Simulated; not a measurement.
# TaRh3: from a guess to a relaxed structure, part 2 of 4

Where does this trial cell of TaRh3 go when cell and atoms are let free?

DFT PBE, scalar-relativistic, plane waves, PAW.

## 4. Another rough relaxation

The end of the coarse run is made exact in the group found at a tolerance of 0.06 Å and reduced to its primitive cell.

input.yaml reads:

```yaml
crystal:
  lattice:
    - [5.1425777673, 0.0, 0.0]
    - [-2.5712888837, 4.4536029874, 0.0]
    - [0.0, 0.0, 2.7007823901]
  atoms:
    - { symbol: Ta, position: [0.0, 0.0, 0.0] }
    - { symbol: Rh, position: [0.5, 0.0, 0.5] }
    - { symbol: Rh, position: [0.0, 0.5, 0.5] }
    - { symbol: Rh, position: [0.5, 0.5, 0.5] }
basis:
  ecutwfc: 420
kpoints:
  mp_grid: { grid: [6, 6, 6] }
hamiltonian:
  xc: pbe
scf:
  occupations: { method: gaussian, width: 0.1 }
  lower_state_search: "off"
output:
  forces: true
  stress: true
  eigenvalues: true
relax:
  adjacent_minimum: "off"
  f_tol: 0.04
  max_steps: 70
  cell: { stress_tol: 0.4 }
```

Started as:

```
> dft run input.yaml --threads 1 --pin off --max-ram 2560MiB --backend cpu --events-out ev --progress --plain --runs-dir out
```

The program printed:

```text
Warning: RAYON_NUM_THREADS=1 ignored (pool sized by the plan → 1); use --threads N
Engine: dft, x86_64-unknown-linux-gnu
Pseudopotentials: kind: paw
Pseudopotential: Ta, paw, valence charge 13, recommended cutoff 420 eV (normal), Ta.paw
Pseudopotential: Rh, paw, valence charge 17, recommended cutoff 420 eV (normal), Rh.paw
Functional definition: PBE
  parameter kappa = 0.804
  parameter beta = 0.06672455060314922
  exchange = pbe_x(kappa = kappa, mu = beta*pi^2/3)
  correlation = pbe_c(beta = beta)
Crystal: 4 atoms, lattice volume = 61.856 Å³
Basis set: ecut = 420 eV, 1215 PW (Γ), exchange–correlation on 72×72×40 points (8 copies of the dense FFT grid, shifted against one another)
Bands: 39, of which v1, the nominal top of the filled ones, is band 32 counted from 1 (31 counted from 0)
Symmetry: 24 space group operations
Space group: P6/mmm (ITA 191), of the structure as read, at distance tolerance 4.0e-5 Å
k-points: 28 of 216
Non-local potential: Ta, projectors of the file, l = 0: 3, l = 1: 2, l = 2: 2, l = 3: 1
Non-local potential: Rh, projectors of the file, l = 0: 3, l = 1: 2, l = 2: 2, l = 3: 1
PAW form: soft (Blöchl's): semilocal exchange-correlation on the pseudo side does not see the compensation charge
PAW one-centre angular grid: Ta, 590 points (default); XC on 64 Gauss nodes
PAW one-centre angular grid: Rh, 590 points (default); XC on 64 Gauss nodes
Initial density: superposition of atomic densities (neutral atoms: chi_scale 0, normalization atom), corrected by the library's trained network
Initial wavefunctions: pseudopotential atomic-orbital guess
Functional: x = pbe(κ = 0.804, μ = 0.2195149727645171), c = pbe(β = 0.06672455060314922)
SCF iter   1: F=—  HF=-29140.968779 eV  |F-HF|=—  |Δ(HF+E_count)|=         —  Δρ=1.62e-2  dr2=7.33e-2  ethr=1.77e-3  ⟨swp⟩=5.2  Hψ=3704  notcnv=0
preconditioner: auto → Kerker (q_TF=auto, 2.744 Å⁻¹)  [metal: Δε(μ)=0.056 eV  Ē_g=5.193 eV  σ=0.100 eV  W_gap=0.30  n_scr=26 (ndim 8)  ℏωp=26.7 eV  f_vac=0.000  D(μ)=6.34/eV (n_scr^D=74)]
SCF iter   2: F=—  HF=-29140.960797 eV  |F-HF|=—  |Δ(HF+E_count)|=   7.98e-3  Δρ=7.99e-3  dr2=2.32e-2  ethr=1.15e-4  ⟨swp⟩=1.0  Hψ=1316  notcnv=0
SCF iter   3: F=—  HF=-29140.955960 eV  |F-HF|=—  |Δ(HF+E_count)|=   4.84e-3  Δρ=1.01e-3  dr2=3.25e-4  ethr=3.63e-5  ⟨swp⟩=1.9  Hψ=1145  notcnv=0  defer=1
SCF iter   4: F=—  HF=-29140.955949 eV  |F-HF|=—  |Δ(HF+E_count)|=   1.11e-5  Δρ=2.80e-4  dr2=3.88e-5  ethr=5.07e-7  ⟨swp⟩=2.0  Hψ=1461  notcnv=0  defer=1
SCF iter   5: F=—  HF=-29140.955945 eV  |F-HF|=—  |Δ(HF+E_count)|=   4.01e-6  Δρ=1.06e-4  dr2=4.35e-6  ethr=6.06e-8  ⟨swp⟩=2.6  Hψ=1683  notcnv=0  defer=1
SCF iter   6: F=—  HF=-29140.955945 eV  |F-HF|=—  |Δ(HF+E_count)|=   3.12e-7  Δρ=2.16e-5  dr2=1.82e-7  ethr=6.80e-9  ⟨swp⟩=1.0  Hψ=1055  notcnv=0  defer=1
SCF iter   7: F=-29140.955945 eV  HF=-29140.955945 eV  |F-HF|=2.32e-9  |Δ(HF+E_count)|=   5.87e-9  Δρ=4.26e-6  dr2=6.90e-9  ethr=1.56e-10  ⟨swp⟩=7.5  Hψ=3787  notcnv=0
SCF 1 converged in 7 iterations: F = -29140.955945 eV  dr2 = 6.90e-9
relax step   1: F+E_penalty+E_count = -29140.95594480 eV  Δ(F+E_penalty+E_count) = +0.000e0 eV  max|allowed force component| = 2.892e-29 eV/Å  Δτ_max = 0.0000 Å  P = +1.775 GPa  Ω = 61.856 Å³  (7 SCF iters, dr2 threshold 1.00e-7 eV, accepted)
Crystal: 4 atoms, lattice volume = 62.929 Å³
Basis set: ecut = 420 eV, 1251 PW (Γ), exchange–correlation on 72×72×40 points (8 copies of the dense FFT grid, shifted against one another)
Initial density: handed on by an earlier stage of this run
Initial wavefunctions: those handed on with the density
iter 1 solved again at ethr=7.98e-5 eV; its pass at ethr=3.10e-3 eV (dr2=5.11e-2 eV) is discarded
SCF iter   1: F=—  HF=-29140.959227 eV  |F-HF|=—  |Δ(HF+E_count)|=         —  Δρ=5.58e-3  dr2=5.29e-2  ethr=7.98e-5  ⟨swp⟩=1.0  Hψ=4546  notcnv=0
preconditioner: auto → Kerker (q_TF=auto, 2.736 Å⁻¹)  [metal: Δε(μ)=0.025 eV  Ē_g=5.143 eV  σ=0.100 eV  W_gap=0.14  n_scr=26 (ndim 8)  ℏωp=26.5 eV  f_vac=0.000  D(μ)=7.36/eV (n_scr^D=98)]
SCF iter   2: F=—  HF=-29140.955451 eV  |F-HF|=—  |Δ(HF+E_count)|=   3.78e-3  Δρ=2.71e-3  dr2=1.46e-2  ethr=7.98e-5  ⟨swp⟩=1.0  Hψ=1092  notcnv=0
SCF iter   3: F=—  HF=-29140.953983 eV  |F-HF|=—  |Δ(HF+E_count)|=   1.47e-3  Δρ=4.26e-4  dr2=3.21e-4  ethr=2.28e-5  ⟨swp⟩=1.1  Hψ=1096  notcnv=0
SCF iter   4: F=—  HF=-29140.953955 eV  |F-HF|=—  |Δ(HF+E_count)|=   2.79e-5  Δρ=8.24e-5  dr2=4.85e-6  ethr=5.01e-7  ⟨swp⟩=2.1  Hψ=1334  notcnv=0
iter 5 did not close the SCF: its close was put off for the readings that it lacked (scf_convergence_deferred on its scf_iter line)
SCF iter   5: F=-29140.953955 eV  HF=-29140.953955 eV  |F-HF|=2.14e-7  |Δ(HF+E_count)|=   2.73e-7  Δρ=2.11e-5  dr2=3.33e-7  ethr=7.58e-9  ⟨swp⟩=2.3  Hψ=1699  notcnv=0
SCF iter   6: F=-29140.953955 eV  HF=-29140.953955 eV  |F-HF|=1.71e-8  |Δ(HF+E_count)|=   3.82e-8  Δρ=7.05e-6  dr2=2.78e-8  ethr=5.20e-10  ⟨swp⟩=3.0  Hψ=3613  notcnv=0
SCF 2 converged in 6 iterations: F = -29140.953955 eV  dr2 = 2.78e-8
relax step   2: F+E_penalty+E_count = -29140.95395485 eV  Δ(F+E_penalty+E_count) = +1.990e-3 eV  max|allowed force component| = 2.840e-29 eV/Å  Δτ_max = 0.0000 Å  P = -2.181 GPa  Ω = 62.929 Å³  energy of the carried Pulay correction = -6.479e-4 eV  (6 SCF iters, dr2 threshold 4.00e-7 eV, rejected (line search))
Crystal: 4 atoms, lattice volume = 62.331 Å³
iter 1 solved again at ethr=2.48e-5 eV; its pass at ethr=3.10e-3 eV (dr2=1.59e-2 eV) is discarded
SCF iter   1: F=—  HF=-29140.960167 eV  |F-HF|=—  |Δ(HF+E_count)|=         —  Δρ=3.06e-3  dr2=1.59e-2  ethr=2.48e-5  ⟨swp⟩=1.0  Hψ=3666  notcnv=0
preconditioner: auto → Kerker (q_TF=auto, 2.740 Å⁻¹)  [metal: Δε(μ)=0.042 eV  Ē_g=5.167 eV  σ=0.100 eV  W_gap=0.23  n_scr=26 (ndim 8)  ℏωp=26.6 eV  f_vac=0.000  D(μ)=6.95/eV (n_scr^D=98)]
SCF iter   2: F=—  HF=-29140.958998 eV  |F-HF|=—  |Δ(HF+E_count)|=   1.17e-3  Δρ=1.52e-3  dr2=4.60e-3  ethr=2.48e-5  ⟨swp⟩=1.0  Hψ=1092  notcnv=0
SCF iter   3: F=—  HF=-29140.958514 eV  |F-HF|=—  |Δ(HF+E_count)|=   4.84e-4  Δρ=2.17e-4  dr2=7.24e-5  ethr=7.18e-6  ⟨swp⟩=1.2  Hψ=1099  notcnv=0
SCF iter   4: F=—  HF=-29140.958507 eV  |F-HF|=—  |Δ(HF+E_count)|=   6.96e-6  Δρ=4.64e-5  dr2=1.32e-6  ethr=1.13e-7  ⟨swp⟩=2.2  Hψ=1464  notcnv=0
SCF iter   5: F=—  HF=-29140.958515 eV  |F-HF|=—  |Δ(HF+E_count)|=   7.45e-6  Δρ=1.24e-5  dr2=9.29e-8  ethr=2.07e-9  ⟨swp⟩=2.4  Hψ=1902  notcnv=0
SCF iter   6: F=—  HF=-29140.958514 eV  |F-HF|=—  |Δ(HF+E_count)|=   1.47e-8  Δρ=2.77e-6  dr2=4.75e-9  ethr=1.45e-10  ⟨swp⟩=2.1  Hψ=1386  notcnv=0
SCF iter   7: F=-29140.958514 eV  HF=-29140.958514 eV  |F-HF|=1.53e-10  |Δ(HF+E_count)|=  3.42e-10  Δρ=9.03e-7  dr2=5.55e-10  ethr=4.00e-12  ⟨swp⟩=4.1  Hψ=3474  notcnv=0
SCF 3 converged in 7 iterations: F = -29140.958514 eV  dr2 = 5.55e-10
relax step   3: F+E_penalty+E_count = -29140.95851449 eV  Δ(F+E_penalty+E_count) = -2.570e-3 eV  max|allowed force component| = 1.282e-29 eV/Å  Δτ_max = 0.0000 Å  P = -0.043 GPa  Ω = 62.331 Å³  energy of the carried Pulay correction = -2.906e-4 eV  (7 SCF iters, accepted)
Initial wavefunctions: pseudopotential atomic-orbital guess (no wavefunctions were taken with the density)
iter 1 solved again at ethr=1.12e-7 eV; its pass at ethr=3.10e-3 eV (dr2=7.15e-5 eV) is discarded
SCF iter   1: F=—  HF=-29140.958761 eV  |F-HF|=—  |Δ(HF+E_count)|=         —  Δρ=1.76e-4  dr2=4.50e-7  ethr=1.12e-7  ⟨swp⟩=3.1  Hψ=6178  notcnv=0
preconditioner: auto → Kerker (q_TF=auto, 2.740 Å⁻¹)  [metal: Δε(μ)=0.046 eV  Ē_g=5.182 eV  σ=0.100 eV  W_gap=0.25  n_scr=26 (ndim 8)  ℏωp=26.6 eV  f_vac=0.000  D(μ)=7.07/eV (n_scr^D=98)]
SCF iter   2: F=—  HF=-29140.958803 eV  |F-HF|=—  |Δ(HF+E_count)|=   4.17e-5  Δρ=8.95e-5  dr2=1.13e-7  ethr=7.02e-10  ⟨swp⟩=2.5  Hψ=2002  notcnv=0
iter 3 did not close the SCF: its close was put off for the readings that it lacked (scf_convergence_deferred on its scf_iter line)
SCF iter   3: F=-29140.958815 eV  HF=-29140.958815 eV  |F-HF|=3.64e-9  |Δ(HF+E_count)|=   1.26e-5  Δρ=1.73e-6  dr2=2.08e-10  ethr=1.77e-10  ⟨swp⟩=1.0  Hψ=1092  notcnv=0
iter 4 did not close the SCF: its close was put off for the readings that it lacked (scf_convergence_deferred on its scf_iter line)
SCF iter   4: F=-29140.958815 eV  HF=-29140.958815 eV  |F-HF|=1.09e-11  |Δ(HF+E_count)|=   3.76e-9  Δρ=2.33e-7  dr2=1.96e-11  ethr=1.00e-12  ⟨swp⟩=2.3  Hψ=1685  notcnv=0
iter 5 did not close the SCF: its close was put off for the readings that it lacked (scf_convergence_deferred on its scf_iter line)
SCF iter   5: F=-29140.958815 eV  HF=-29140.958815 eV  |F-HF|=3.64e-12  |Δ(HF+E_count)|=  1.09e-11  Δρ=7.79e-8  dr2=3.10e-12  ethr=1.00e-12  ⟨swp⟩=1.0  Hψ=1092  notcnv=0
iter 6 did not close the SCF: its close was put off for the readings that it lacked (scf_convergence_deferred on its scf_iter line)
SCF iter   6: F=-29140.958815 eV  HF=-29140.958815 eV  |F-HF|=0.00e0  |Δ(HF+E_count)|=  3.64e-12  Δρ=2.10e-8  dr2=1.57e-13  ethr=1.00e-12  ⟨swp⟩=1.0  Hψ=1092  notcnv=0
SCF iter   7: F=-29140.958815 eV  HF=-29140.958815 eV  |F-HF|=0.00e0  |Δ(HF+E_count)|=    0.00e0  Δρ=7.08e-9  dr2=3.03e-14  ethr=1.00e-12  ⟨swp⟩=1.0  Hψ=2296  notcnv=0
SCF 4 converged in 7 iterations: F = -29140.958815 eV  dr2 = 3.03e-14
relax step   4: F+E_penalty+E_count = -29140.95881513 eV  Δ(F+E_penalty+E_count) = -3.006e-4 eV  max|allowed force component| = 1.262e-29 eV/Å  Δτ_max = 0.0000 Å  P = -0.045 GPa  Ω = 62.331 Å³  stress off target by 9.49e-2 GPa  SCF on the basis re-selected at this cell (its energy is not comparable with the rows above)  (7 SCF iters)
basis re-selected at this cell: Δ(F+E_penalty+E_count) = -3.006e-4 eV, ΔP = -0.002 GPa vs the last step (what re-selecting the basis moved, of the pressure what is left beyond the Pulay correction that the steps carried, after the strain that the cell walked since its last selection, with what the two solves' SCF thresholds leave and, on support functions, any second-order correction that the steps lacked; it is no measure of the basis error at this ecutwfc). This SCF's stress stands 9.49e-2 GPa from its target on what of the cell is left free (relax.cell.stress_tol is 4.00e-1 GPa) and its largest allowed force component is 1.26e-29 eV/Å (relax.f_tol is 4.00e-2 eV/Å): within both
SCF converged after 7 iterations
Free energy (F): -29140.958815 eV
Harris-Foulkes:  -29140.958815 eV  (|F-HF|=0.00e0)
Internal energy: -29140.923465 eV  (E = F + TS)
E sigma→0 (E₀):  -29140.941140 eV
Entropy (-TS):   -0.035350 eV (-8.837 meV/atom)
Fermi energy:    19.940645 eV
--- Per-component energies (eV) ---
  E_band       = -452.167316
  E_kinetic    = 2084.617319
  E_local      = -5848.986781  (includes V_loc(G=0)·N_el)
  E_nonlocal   = 1080.289682
  E_hartree    = 2098.995442
  E_xc         = -883.294817
  E_vxc        = -1038.573743  (∫ρ·V_xc dr)
  E_paw        = -19158.016825  (= ΣΔE_a)
  E_vpaw       = -927.507476  (= ΣTr[D̂ρ^β])
  E_aug_tail   = 0.002813  (compensation charges beyond the density's cutoff)
  E_ewald      = -8514.530298
  E_smearing   = -0.035350  (= −TS)
  E_closure    = -0.000000  (closes the sum)
  Σ components = -29140.958815   (vs F -29140.958815, Δ=0.00e0)
--- Forces (eV/Å), atoms counted from 1 ---
  atom   1  Ta     0.00000000     0.00000000     0.00000000
  atom   2  Rh     0.00000000     0.00000000     0.00000000
  atom   3  Rh     0.00000000     0.00000000     0.00000000
  atom   4  Rh    -0.00000000    -0.00000000     0.00000000
  max |Σ_I F_I| component: 6.57e-31 eV/Å
--- Stress (GPa, compression-positive) ---
       -0.019368       0.000000       0.000000
        0.000000      -0.019368       0.000000
        0.000000       0.000000      -0.094940
  P = ⅓ Tr σ = -0.0446 GPa (-0.446 kbar)
--- Band table (eV; the first three rows and the last of 28) ---
  k-point 0: bands = ["-58.3817", "-58.2856", "-58.2856", "-48.0785", "-26.7368", "-26.4514", "-26.4514", "-26.0548", "-25.9880", "-25.9576", "-25.9576", "-25.9081", "-25.9081", "-14.6265", "-14.6265", "-13.7863", "12.2679", "14.1583", "14.8142", "14.8142", "15.0938", "16.4396", "16.4396", "17.9410", "18.2834", "18.2834", "18.4900", "18.4900", "18.7318", "20.0995", "20.5001", "20.5001", "21.1875", "21.1987", "21.1987", "21.6400", "22.9377", "22.9377", "24.7415"]
  k-point 1: bands = ["-58.3728", "-58.2771", "-58.2771", "-48.0543", "-26.7253", "-26.4400", "-26.4400", "-26.0835", "-26.0468", "-25.9978", "-25.9978", "-25.9503", "-25.9503", "-14.5934", "-14.5934", "-14.1256", "13.0255", "14.4600", "15.1266", "15.1266", "15.7576", "16.6688", "17.2108", "17.2108", "17.4329", "17.4329", "18.6701", "18.6701", "19.6194", "19.8757", "20.0313", "20.0313", "20.2993", "20.2993", "21.6626", "22.7120", "22.7120", "22.8202", "26.0620"]
  k-point 2: bands = ["-58.3550", "-58.2601", "-58.2601", "-48.0058", "-26.7022", "-26.4174", "-26.4174", "-26.2715", "-26.1744", "-26.1744", "-26.0309", "-25.9357", "-25.9357", "-14.7616", "-14.5262", "-14.5262", "14.5306", "15.1272", "15.2117", "15.7210", "15.7210", "16.2287", "16.2287", "17.1966", "18.5300", "18.5300", "18.7884", "18.8509", "18.8509", "19.4565", "19.4565", "19.5089", "19.5089", "21.7079", "22.0898", "22.0898", "22.7662", "25.2074", "27.4615"]
  k-point 27: bands = ["-58.2989", "-58.2989", "-58.2515", "-47.9814", "-26.4031", "-26.4031", "-26.3141", "-26.3141", "-26.3119", "-26.2612", "-26.1278", "-26.1278", "-26.0292", "-15.0507", "-14.4862", "-14.4862", "14.8996", "15.3569", "15.3569", "15.5501", "15.5501", "16.7631", "16.8707", "16.8707", "17.0363", "17.0363", "18.5071", "18.6139", "19.3218", "19.3218", "20.8771", "21.7192", "21.7192", "22.0073", "22.0073", "23.5537", "23.7303", "24.7564", "24.7564"]
--- Relaxed structure (3 steps of the walk, 2 accepted, 1 SCFs on fresh bases) ---
  F+E_penalty+E_count = -29140.95881513 eV   max|allowed force component| = 1.262e-29 eV/Å   (the final SCF, on the basis selected at the relaxed cell)
  cell:  # Å, volume = 62.3310 Å³
    - [5.159358124678703, 2.8961769178671193e-11, 0.0]
    - [-2.5796790623644332, 4.468135203178917, 0.0]
    - [0.0, 0.0, 2.703847135010849]
  atoms:
    - { symbol: Ta, position: [-4.2230772851802046e-38, -8.44615457027829e-38, 0.0] }
    - { symbol: Rh, position: [0.5, 0.0, 0.5] }
    - { symbol: Rh, position: [0.0, 0.5, 0.5] }
    - { symbol: Rh, position: [0.5, 0.5, 0.5] }
```

Run time: 15 s. Hardware: 1 thread of Intel Xeon at 2.70GHz, shared host; peak memory 0.4 GiB.

Step by step:

| step | energy from step 1 (eV/cell) | largest force component (eV/Å) | pressure (GPa) | volume (Å³) |
| --- | --- | --- | --- | --- |
| 1 | 0.0000 | 0.0000 | 1.78 | 61.86 |
| 2 | 0.0020 | 0.0000 | -2.18 | 62.93 |
| 3 | -0.0026 | 0.0000 | -0.04 | 62.33 |
| 4 | -0.0029 | 0.0000 | -0.04 | 62.33 |

Step 1 is the start. Step 4 repeats the geometry before it on a plane-wave basis chosen anew for that cell, so its energy need not be comparable with the rows above. Step 2 was tried and not accepted.

|  | before | after | change |
| --- | --- | --- | --- |
| a (Å) | 5.143 | 5.159 | +0.3 % |
| b (Å) | 5.143 | 5.159 | +0.3 % |
| c (Å) | 2.701 | 2.704 | +0.1 % |
| volume (Å³/atom) | 15.46 | 15.58 | +0.8 % |
| shortest distance (Å) | 2.571 | 2.580 | +0.3 % |
| space group (0.01 Å) | P6/mmm | P6/mmm | same |

The run keeps the 24 symmetry operations of the start, so it could not have lowered the symmetry.

## 5. Spin check on a coarse mesh

input.yaml reads:

```yaml
crystal:
  lattice:
    - [5.1593581247, 0.0, 0.0]
    - [-2.5796790623, 4.4681352032, 0.0]
    - [0.0, 0.0, 2.703847135]
  atoms:
    - { symbol: Ta, position: [0.0, 0.0, 0.0] }
    - { symbol: Rh, position: [0.5, 0.0, 0.5], spin: 1.0 }
    - { symbol: Rh, position: [0.0, 0.5, 0.5], spin: 1.0 }
    - { symbol: Rh, position: [0.5, 0.5, 0.5], spin: 1.0 }
basis:
  ecutwfc: 420
kpoints:
  mp_grid: { grid: [6, 6, 6] }
hamiltonian:
  xc: pbe
scf:
  occupations: { method: gaussian, width: 0.1 }
  lower_state_search: "off"
output:
  forces: true
  stress: true
  eigenvalues: true
  populations: true
magnetization:
  spin_polarized: true
```

Started as:

```
> dft run input.yaml --threads 1 --pin off --max-ram 2560MiB --backend cpu --events-out ev --progress --plain --runs-dir out
```

The program printed, shortened:

```text
[...]
SCF converged after 20 iterations
Magnetization: -0.0002 μB (31.9999 up, 32.0001 down)
Absolute magnetization: 0.0002 μB (∫|ρ↑−ρ↓|, with the PAW one-centre terms)
Spin contamination: 0.0000 ħ² per cell (⟨S²⟩ above its minimum at these occupations)
[...]
       -0.019369      -0.000000       0.000000
       -0.000000      -0.019369      -0.000000
        0.000000      -0.000000      -0.094936
  P = ⅓ Tr σ = -0.0446 GPa (-0.446 kbar)
--- Band table (eV; the first three rows and the last of 56) ---
[...]
--- Löwdin populations: 4 sites ---
  site symbol       q [e]    m [muB]
     0     Ta     12.7258     0.0000
     1     Rh     16.9751    -0.0001
     2     Rh     16.9751    -0.0001
     3     Rh     16.9751    -0.0001
  spilling = 0.005451 (of n_electrons = 64.000000)
```

Wall time 18 s (1 thread of Intel Xeon at 2.70GHz, shared host); peak memory 0.44 GiB.

By site:

```
atom  Löwdin electrons
 Ta1             12.73
 Rh2             16.98
 Rh3             16.98
 Rh4             16.98
```

The Löwdin counts miss 0.35 of the 64 electrons, which the atomic orbitals do not span, so they are no charges.

The same cell is solved with trial moments on Rh. The largest site moment that stays is 0.00 μB and the cell's total 0.00 μB. The workflow keeps spin only above 0.25 μB on a site, so the next run goes without spin.

(Continued in part 3 of 4.)
